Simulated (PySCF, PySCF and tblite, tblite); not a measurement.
# C₅H₁₁NSe: a path driven as rotation about a bond, and NMR exchange

Aim: the barrier and rate of rotation about a bond in C₅H₁₁NSe (`CC(C)N(C)C=[Se]`), and what it does to NMR lines.

Computed with tblite 0.8.0 (tight binding) and PySCF 2.14.0 (DFT, with response routines of our own); each step states its level. Atoms count from 0 throughout.

## 1. The molecule as given

18 atoms, charge 0, multiplicity 1; geometry from: force field or distance geometry start.

Bonds of the start (Å): C0–C1 1.53, C0–H7 1.10, C0–H8 1.13, C0–H9 1.10, C1–C2 1.51, C1–H10 1.10, C1–N3 1.45, C2–H11 1.11, C2–H12 1.10, C2–H13 1.12, C4–H14 1.08, C4–H15 1.13, C4–H16 1.11, C5–H17 1.10, C5–Se6 1.76, N3–C4 1.46, N3–C5 1.42.

## 2. GFN2-xTB relaxation, start minimum

The job: settings as JSON, then the geometry in Å.

```
{"job": {"xc": "GFN2-xTB", "basis": "xTB", "kind": "relax"}, "charge": 0, "multiplicity": 1}
C      1.159900    -0.404600     1.305400
C      0.678400     0.316900     0.042600
C      1.345200    -0.347300    -1.137200
N     -0.766500     0.334300    -0.058100
C     -1.563700    -0.887000    -0.102600
C     -1.385700     1.615700    -0.090700
Se    -1.566200     2.943500    -1.224200
H      0.672300    -1.378100     1.453900
H      0.864100     0.249700     2.175600
H      2.249300    -0.574400     1.297000
H      1.061700     1.346900     0.112000
H      0.610900    -0.937300    -1.725500
H      1.771100     0.403700    -1.820800
H      2.175400    -0.998300    -0.756900
H     -1.670100    -1.328700     0.881900
H     -2.605100    -0.601900    -0.421600
H     -1.137500    -1.651600    -0.778200
H     -1.902300     1.905000     0.835900
```

Launch:

```bash
> OMP_NUM_THREADS=1 python ens_run.py task.json out
```

The driver reads the study from task.json and runs its stages one after another.

The program printed:

```text
step      E/eV     max force
  0    -608.41712    1.889
  1    -608.62376    0.944
  2    -608.72682    0.964
  3    -608.84062    0.879
  4    -608.94340    0.657
  5    -608.99959    0.564
  6    -609.04538    0.567
  7    -609.09263    0.549
  8    -609.14073    0.565
  9    -609.19125    0.580
 10    -609.24581    0.596
 11    -609.30811    0.627
 12    -609.38535    0.673
 13    -609.47872    0.800
 14    -609.57403    0.770
 15    -609.65255    0.615
 16    -609.70784    0.471
 17    -609.73642    0.874
 18    -609.76273    0.707
 19    -609.79882    0.476
 20    -609.83990    0.388
 21    -609.87196    0.525
 22    -609.90401    0.454
 23    -609.93060    0.328
 24    -609.94407    0.174
 25    -609.94959    0.174
 26    -609.95129    0.271
 27    -609.95534    0.124
 28    -609.95780    0.093
 29    -609.96032    0.093
 30    -609.96169    0.062
 31    -609.96262    0.059
 32    -609.96334    0.055
 33    -609.96436    0.069
 34    -609.96558    0.078
 35    -609.96679    0.087
 36    -609.96791    0.083
 37    -609.96929    0.084
 38    -609.97139    0.117
 39    -609.97408    0.130
 40    -609.97632    0.103
 41    -609.97775    0.100
 42    -609.97902    0.087
 43    -609.98091    0.105
 44    -609.98348    0.109
 45    -609.98617    0.113
 46    -609.98862    0.122
 47    -609.99130    0.142
 48    -609.99508    0.159
 49    -610.00033    0.171
 50    -610.00560    0.175
 51    -610.00988    0.177
 52    -609.99963    0.579
 53    -610.01560    0.134
 54    -610.01828    0.113
 55    -610.02738    0.223
 56    -610.02965    0.149
 57    -610.03172    0.131
 58    -610.03715    0.093
 59    -610.03858    0.090
 60    -610.04000    0.077
 61    -610.04121    0.069
 62    -610.04236    0.065
 63    -610.04329    0.068
 64    -610.04406    0.076
 65    -610.04486    0.073
 66    -610.04578    0.061
 67    -610.04669    0.084
 68    -610.04747    0.076
 69    -610.04809    0.054
 70    -610.04865    0.048
 71    -610.04929    0.061
 72    -610.04995    0.085
 73    -610.05058    0.067
 74    -610.05113    0.070
 75    -610.05162    0.047
 76    -610.05208    0.060
 77    -610.05254    0.082
 78    -610.05302    0.056
 79    -610.05351    0.063
 80    -610.05396    0.069
 81    -610.05435    0.058
 82    -610.05472    0.052
 83    -610.05513    0.045
 84    -610.05553    0.051
 85    -610.05588    0.046
 86    -610.05617    0.035
 87    -610.05639    0.029
 88    -610.05656    0.025
 89    -610.05668    0.023
 90    -610.05676    0.019
 91    -610.05684    0.022
 92    -610.05691    0.021
 93    -610.05699    0.018
 94    -610.05707    0.022
 95    -610.05716    0.026
 96    -610.05726    0.025
 97    -610.05737    0.024
 98    -610.05749    0.023
 99    -610.05761    0.020
100    -610.05772    0.024
101    -610.05781    0.024
102    -610.05787    0.017
103    -610.05791    0.013
104    -610.05794    0.011
105    -610.05796    0.013
106    -610.05799    0.013
107    -610.05803    0.016
108    -610.05808    0.016
109    -610.05815    0.016
110    -610.05821    0.019
111    -610.05827    0.019
112    -610.05833    0.016
113    -610.05838    0.013
114    -610.05842    0.014
115    -610.05846    0.021
116    -610.05850    0.024
117    -610.05856    0.022
118    -610.05861    0.018
119    -610.05865    0.016
120    -610.05870    0.015
121    -610.05876    0.014
122    -610.05882    0.016
123    -610.05886    0.014
124    -610.05890    0.016
125    -610.05893    0.015
126    -610.05896    0.012
127    -610.05898    0.010
128    -610.05900    0.011
129    -610.05902    0.009
130    -610.05903    0.008
131    -610.05904    0.008
132    -610.05905    0.007
133    -610.05906    0.006
134    -610.05907    0.006
135    -610.05907    0.005
136    -610.05908    0.006
137    -610.05908    0.006
138    -610.05908    0.004
139    -610.05908    0.004
140    -610.05909    0.003
```

The energy fell by 1.642 eV, and the atoms moved 0.58 Å (root mean square).

## 3. Relaxed scan, rotation

The job: settings as JSON, then the geometry in Å.

```
{"job": {"xc": "GFN2-xTB", "basis": "xTB", "coordinate": [["t", [6, 5, 3, 1], 0.25], ["t", [6, 5, 3, 4], 0.25], ["t", [17, 5, 3, 1], 0.25], ["t", [17, 5, 3, 4], 0.25]], "kind": "drive"}, "charge": 0, "multiplicity": 1}
C      1.105588    -0.519069     1.292684
C      0.681419     0.295473     0.075972
C      1.250708    -0.280277    -1.219452
N     -0.767844     0.413082    -0.017138
C     -1.558681    -0.778171     0.173303
C     -1.344984     1.564262    -0.320452
Se    -0.565824     3.135293    -0.639977
H      0.855426    -1.571130     1.178766
H      0.633921    -0.134691     2.194137
H      2.182429    -0.438719     1.413186
H      1.056814     1.318076     0.191711
H      0.929846    -1.308838    -1.371036
H      0.926004     0.319734    -2.066411
H      2.335878    -0.261792    -1.181073
H     -1.574631    -1.068445     1.226316
H     -2.581687    -0.602106    -0.153467
H     -1.143748    -1.600365    -0.410630
H     -2.429394     1.524002    -0.378095
```

The program printed:

```text
point  coordinate     E/eV
  0     14.500     -610.01357
  1     28.700     -609.87517
  2     43.000     -609.64908
  3     57.600     -609.35732
  4     73.500     -609.11135
  5     90.500     -608.99087
  6    107.300     -609.14357
  7    122.700     -609.40681
  8    137.600     -609.67458
  9    151.900     -609.88330
 10    166.100     -610.00827
 11    180.200     -610.04899
```

The highest point is number 5, 23.6 kcal/mol above the first.

## 4. Nudged elastic band, leg 1

Changed since step 3:

```diff
@@ -1,2 +1,2 @@
-{"job": {"xc": "GFN2-xTB", "basis": "xTB", "coordinate": [["t", [6, 5, 3, 1], 0.25], ["t", [6, 5, 3, 4], 0.25], ["t", [17, 5, 3, 1], 0.25], ["t", [17, 5, 3, 4], 0.25]], "kind": "drive"}, "charge": 0, "multiplicity": 1}
+{"job": {"xc": "GFN2-xTB", "basis": "xTB", "kind": "neb"}, "charge": 0, "multiplicity": 1}
 C      1.105588    -0.519069     1.292684
```

The program printed:

```text
image   E - E0 / eV
  0       0.0000
  1       0.0981
  2       0.6017
  3       1.0697
  4       0.3808
  5       0.0215
  6       0.0014
```

The highest point is number 3, 24.7 kcal/mol above the first.

## 5. Saddle search, leg 1

The job: settings as JSON, then the geometry in Å.

```
{"job": {"xc": "GFN2-xTB", "basis": "xTB", "kind": "saddle"}, "charge": 0, "multiplicity": 1}
C      1.141641    -0.515972     1.452563
C      0.668736     0.300683     0.250884
C      1.228353    -0.268037    -1.054289
N     -0.797234     0.407870     0.304684
C     -1.542828    -0.750575    -0.151529
C     -1.308173     1.599155    -0.202748
Se    -1.336370     2.156969    -1.878732
H      0.872023    -1.562775     1.340423
H      0.687083    -0.134144     2.362404
H      2.222518    -0.448494     1.542358
H      1.038482     1.327673     0.366248
H      0.986735    -1.322954    -1.157600
H      0.834113     0.269258    -1.914372
H      2.310119    -0.161042    -1.056594
H     -1.192332    -1.629273     0.383953
H     -2.593932    -0.591975     0.091316
H     -1.458492    -0.918328    -1.233086
H     -1.760442     2.241959     0.554117
```

The program printed:

```text
step      E/eV     max force
  0    -608.98935   0.0499
  1    -608.99065   0.1247
  2    -608.99032   0.0362
  3    -608.99110   0.0589
  4    -608.99123   0.0054
  5    -608.99121   0.0227
  6    -608.99126   0.0010
lowest wavenumbers (cm-1): -361.1 75.9 135.0 185.2 203.5 214.8
```

Point group C1; 1 imaginary mode, 361i cm⁻¹, carried by H17, C5. It was not shown to link both ends.

## 6. Saddle search, leg 1

The job: settings as JSON, then the geometry in Å.

```
{"job": {"xc": "GFN2-xTB", "basis": "xTB", "kind": "saddle"}, "charge": 0, "multiplicity": 1}
C      1.141240    -0.511439     1.463321
C      0.673254     0.288684     0.247498
C      1.215839    -0.306659    -1.052058
N     -0.791053     0.412312     0.303316
C     -1.552249    -0.730161    -0.168182
C     -1.284475     1.615498    -0.192709
Se    -1.296057     2.197747    -1.860434
H      0.857532    -1.556992     1.372442
H      0.694412    -0.107200     2.367800
H      2.223567    -0.453650     1.547579
H      1.054920     1.313786     0.344297
H      0.957957    -1.359677    -1.136620
H      0.817448     0.225592    -1.913710
H      2.299071    -0.214087    -1.068276
H     -1.168581    -1.630814     0.302755
H     -2.590658    -0.593479     0.133751
H     -1.522124    -0.844912    -1.260074
H     -1.730042     2.255451     0.569303
```

The program printed:

```text
step      E/eV     max force
  0    -608.99087   0.0391
  1    -608.99123   0.0207
  2    -608.99126   0.0024
lowest wavenumbers (cm-1): -361.1 76.0 135.0 185.0 203.2 213.9
```

Point group C1; 1 imaginary mode, 361i cm⁻¹, carried by H17, C5. It was not shown to link both ends.

## 7. Saddle search, other pyramid

The job: settings as JSON, then the geometry in Å.

```
{"job": {"xc": "GFN2-xTB", "basis": "xTB", "kind": "saddle"}, "charge": 0, "multiplicity": 1}
C     -1.339743    -1.958204     0.530017
C     -1.819663    -0.531338     0.794141
C     -2.210334    -0.343936     2.260055
N     -0.799100     0.405529     0.300511
C      0.349226     0.617268     1.162538
C     -1.309032     1.597848    -0.205763
Se    -1.300506     2.176804    -1.874893
H     -0.509444    -2.217074     1.181696
H     -1.015882    -2.057512    -0.502303
H     -2.150522    -2.658029     0.714106
H     -2.705215    -0.348889     0.171727
H     -1.382851    -0.593453     2.919251
H     -2.514929     0.682896     2.450789
H     -3.047732    -0.995565     2.495832
H      0.728746    -0.345853     1.492989
H      1.124928     1.116132     0.580352
H      0.116682     1.240345     2.037002
H     -1.781108     2.231034     0.546508
```

The program printed:

```text
step      E/eV     max force
  0    -608.93356   0.7120
  1    -608.98812   0.0823
  2    -608.98861   0.0972
  3    -608.98936   0.0330
  4    -608.98936   0.0372
  5    -608.98947   0.0033
lowest wavenumbers (cm-1): -335.0 58.9 146.3 169.7 197.4 208.5
```

Point group C1; 1 imaginary mode, 335i cm⁻¹, carried by H17, C5. It was not shown to link both ends.

## 8. Shieldings, start: revPBE/pcSseg-1

The job: settings as JSON, then the geometry in Å.

```
{"job": {"kind": "nmr", "xc": "revPBE", "basis": "pcSseg-1", "pop": false}, "charge": 0, "multiplicity": 1}
C      1.105588    -0.519069     1.292684
C      0.681419     0.295473     0.075972
C      1.250708    -0.280277    -1.219452
N     -0.767844     0.413082    -0.017138
C     -1.558681    -0.778171     0.173303
C     -1.344984     1.564262    -0.320452
Se    -0.565824     3.135293    -0.639977
H      0.855426    -1.571130     1.178766
H      0.633921    -0.134691     2.194137
H      2.182429    -0.438719     1.413186
H      1.056814     1.318076     0.191711
H      0.929846    -1.308838    -1.371036
H      0.926004     0.319734    -2.066411
H      2.335878    -0.261792    -1.181073
H     -1.574631    -1.068445     1.226316
H     -2.581687    -0.602106    -0.153467
H     -1.143748    -1.600365    -0.410630
H     -2.429394     1.524002    -0.378095
```

The program printed:

```text
coarse grid: 65544 points
cycle   1  E = -2652.8024252694  dE = -4.249e-01  |g| = 9.002e-01  |ddm| = 3.825e+00
cycle   2  E = -2652.6463019381  dE =  1.561e-01  |g| = 9.729e-01  |ddm| = 1.668e+00
cycle   3  E = -2652.7652748302  dE = -1.190e-01  |g| = 7.058e-01  |ddm| = 1.708e+00
cycle   4  E = -2652.8896335025  dE = -1.244e-01  |g| = 1.715e-01  |ddm| = 9.095e-01
cycle   5  E = -2652.8962364585  dE = -6.603e-03  |g| = 6.758e-02  |ddm| = 2.539e-01
cycle   6  E = -2652.8974512028  dE = -1.215e-03  |g| = 2.288e-02  |ddm| = 9.418e-02
cycle   7  E = -2652.8975526228  dE = -1.014e-04  |g| = 9.135e-03  |ddm| = 2.405e-02
cycle   8  E = -2652.8975800719  dE = -2.745e-05  |g| = 2.117e-03  |ddm| = 1.333e-02
cycle   9  E = -2652.8975809327  dE = -8.608e-07  |g| = 3.283e-04  |ddm| = 2.436e-03
final grid: 139200 points
cycle  10  E = -2652.8975756113  dE = -1.111e-07  |g| = 6.325e-04  |ddm| = 3.849e-03
cycle  11  E = -2652.8975747276  dE =  8.837e-07  |g| = 1.821e-03  |ddm| = 2.974e-03
cycle  12  E = -2652.8975756965  dE = -9.689e-07  |g| = 3.445e-04  |ddm| = 2.424e-03
cycle  13  E = -2652.8975757240  dE = -2.746e-08  |g| = 3.803e-05  |ddm| = 3.003e-04
cycle  14  E = -2652.8975757243  dE = -2.819e-10  |g| = 1.534e-05  |ddm| = 4.039e-05
converged SCF energy = -2652.8975757243

GIAO shielding tensors (ppm)
atom      isotropic    diamagn.    paramagn.     s11        s22        s33       span
  0 C      161.251     248.365     -87.114    147.987    153.257    182.510     34.523
  1 C      132.564     247.037    -114.474    103.098    138.531    156.062     52.965
  2 C      164.442     247.753     -83.312    144.516    162.727    186.082     41.566
  3 N       70.730     331.066    -260.336    -83.179    128.785    166.585    249.764
  4 C      142.451     247.480    -105.030    116.744    131.072    179.537     62.793
  5 C      -11.602     251.259    -262.861   -162.553     28.563     99.185    261.737
  6 Se     959.369    3000.432   -2041.063    -76.098    987.160   1967.046   2043.144
  7 H       30.508      31.841      -1.333     27.055     29.488     34.981      7.926
  8 H       30.529      31.089      -0.560     26.514     27.924     37.149     10.635
  9 H       30.460      30.053       0.408     26.385     28.016     36.980     10.596
 10 H       25.533      31.917      -6.384     19.528     24.551     32.520     12.993
 11 H       30.714      31.591      -0.876     26.601     29.955     35.588      8.987
 12 H       30.321      30.725      -0.404     24.899     30.003     36.062     11.163
 13 H       30.854      30.204       0.650     27.032     27.945     37.585     10.554
 14 H       28.487      30.699      -2.211     24.074     26.988     34.400     10.325
 15 H       28.761      30.658      -1.896     25.221     27.710     33.353      8.132
 16 H       28.515      31.588      -3.074     23.913     27.806     33.825      9.912
 17 H       22.048      30.072      -8.024     16.910     17.636     31.596     14.686
```

Run time: 47 s. Hardware: 1 thread of Arm Neoverse V1, shared host; peak memory 0.73 GiB.

In short: HOMO -4.31 eV, LUMO -1.55 eV; dipole 4.99 D.

## 9. Shieldings, saddle of leg 1: revPBE/pcSseg-1

The job: settings as JSON, then the geometry in Å.

```
{"job": {"kind": "nmr", "xc": "revPBE", "basis": "pcSseg-1", "pop": false}, "charge": 0, "multiplicity": 1}
C      1.140762    -0.502380     1.460183
C      0.666958     0.300745     0.249179
C      1.225765    -0.279790    -1.049807
N     -0.799100     0.405529     0.300511
C     -1.542457    -0.753103    -0.159455
C     -1.309032     1.597848    -0.205763
Se    -1.300506     2.176804    -1.874893
H      0.869334    -1.550259     1.363365
H      0.691083    -0.108886     2.367588
H      2.222126    -0.435236     1.544738
H      1.034561     1.329362     0.357358
H      0.952530    -1.326215    -1.158730
H      0.855138     0.272175    -1.910917
H      2.310134    -0.205629    -1.040384
H     -1.127768    -1.646997     0.298605
H     -2.578127    -0.644113     0.164630
H     -1.530293    -0.860889    -1.252718
H     -1.781108     2.231034     0.546508
```

The program printed:

```text
coarse grid: 65544 points
cycle   1  E = -2652.7601488679  dE = -4.746e-01  |g| = 9.342e-01  |ddm| = 3.848e+00
cycle   2  E = -2652.6443797054  dE =  1.158e-01  |g| = 9.818e-01  |ddm| = 1.471e+00
cycle   3  E = -2652.8101587663  dE = -1.658e-01  |g| = 3.814e-01  |ddm| = 1.375e+00
cycle   4  E = -2652.8315337001  dE = -2.137e-02  |g| = 2.562e-01  |ddm| = 6.844e-01
cycle   5  E = -2652.8505077285  dE = -1.897e-02  |g| = 7.138e-02  |ddm| = 3.090e-01
cycle   6  E = -2652.8515669857  dE = -1.059e-03  |g| = 2.511e-02  |ddm| = 7.555e-02
cycle   7  E = -2652.8517212588  dE = -1.543e-04  |g| = 3.954e-03  |ddm| = 2.599e-02
cycle   8  E = -2652.8517257601  dE = -4.501e-06  |g| = 1.633e-03  |ddm| = 5.630e-03
final grid: 139200 points
cycle   9  E = -2652.8517271180  dE =  8.170e-07  |g| = 2.652e-03  |ddm| = 4.102e-03
cycle  10  E = -2652.8517241008  dE =  3.017e-06  |g| = 4.572e-03  |ddm| = 5.508e-03
cycle  11  E = -2652.8517284092  dE = -4.308e-06  |g| = 8.747e-04  |ddm| = 3.899e-03
cycle  12  E = -2652.8517286295  dE = -2.202e-07  |g| = 1.443e-04  |ddm| = 9.963e-04
cycle  13  E = -2652.8517286355  dE = -6.035e-09  |g| = 2.023e-05  |ddm| = 1.530e-04
cycle  14  E = -2652.8517286356  dE = -8.640e-11  |g| = 4.681e-06  |ddm| = 2.311e-05
converged SCF energy = -2652.8517286356

GIAO shielding tensors (ppm)
atom      isotropic    diamagn.    paramagn.     s11        s22        s33       span
  0 C      157.593     246.777     -89.184    132.393    153.285    187.101     54.708
  1 C      120.745     245.841    -125.096     77.795    128.272    156.169     78.373
  2 C      164.958     248.862     -83.904    150.564    160.260    184.052     33.488
  3 N      140.066     328.210    -188.144     56.461    124.805    238.932    182.470
  4 C      141.502     247.138    -105.636     99.387    149.581    175.538     76.151
  5 C     -117.530     251.152    -368.683   -354.479    -97.556     99.444    453.922
  6 Se   -1160.178    3000.279   -4160.457  -4154.852  -1341.381   2015.698   6170.550
  7 H       30.282      31.364      -1.082     27.314     29.784     33.749      6.434
  8 H       30.496      30.534      -0.038     26.682     27.790     37.017     10.335
  9 H       30.604      29.941       0.663     26.770     28.333     36.709      9.939
 10 H       28.673      33.065      -4.392     25.660     28.501     31.858      6.198
 11 H       30.441      32.014      -1.573     27.877     29.763     33.683      5.806
 12 H       29.097      30.766      -1.668     23.043     28.537     35.712     12.669
 13 H       30.985      30.533       0.451     26.711     28.759     37.484     10.773
 14 H       28.719      31.874      -3.154     24.995     27.889     33.274      8.279
 15 H       29.323      29.715      -0.392     25.014     27.199     35.757     10.743
 16 H       28.961      30.878      -1.918     24.817     28.263     33.803      8.986
 17 H       19.093      29.309     -10.216     14.631     15.379     27.271     12.640
```

Run time: 56 s. Hardware: 1 thread of Arm Neoverse V1, shared host; peak memory 0.75 GiB.

This run: HOMO -4.95 eV, LUMO -3.29 eV; dipole 1.80 D.

The fields below are evaluated on a grid from the run's orbitals.

Frontier orbitals at revPBE/pcSseg-1, with the share of their density that lies nearest to each atom:

```tsv
orbital	energy (eV)	lies on
HOMO	-4.95	N3 46 %; Se6 30 %
LUMO	-3.29	Se6 42 %; C5 40 %; H17 7 %
```

ELF in a plane through or near 5 of the atoms.

Ten even steps from ' ' (0.00) to '@' (1.00):
```
                                                        
                                                        
                                  ..::::::....          
                                ..==++****++==--..      
              ..++++::          ::**##%%######**--..    
            ..++%%%%**......    ::####::==--++##**--..  
              --##**==::....    ::****==**##--####==::  
                ......--==--      ==++::==::++####==::  
        ..--==--    ::++--==--::::++**%%##******++::    
        ##@@@@@@**==**::@@..##**####++**##**====::      
      ..@@@@@@@@@@++%%%%--**%%====%%**++**++--::        
      ..##@@@@@@**##::%%====##++--**==::::::..          
        ..::========++++  ..%%@@%%==..                  
              ..==**##++    ++##**..                    
                ::==++--    ..::..                      
                    ..                                  
                                                        
                                                        
                                                        
                                                        
```
The map spans 10.4 Å across and 9.2 Å up, centred on the molecule. Atoms in the plane (x, y in Å): C0 (-1.7, -0.8), C1 (-0.5, 0.2), N3 (0.7, -0.5), Se6 (2.6, 1.7), H9 (-2.6, -0.3).

On the surface of density 0.002 e/bohr³ the electrostatic potential runs from -0.92 V near Se6 to 0.80 V near H14.

(Continued in part 2 of 2.)
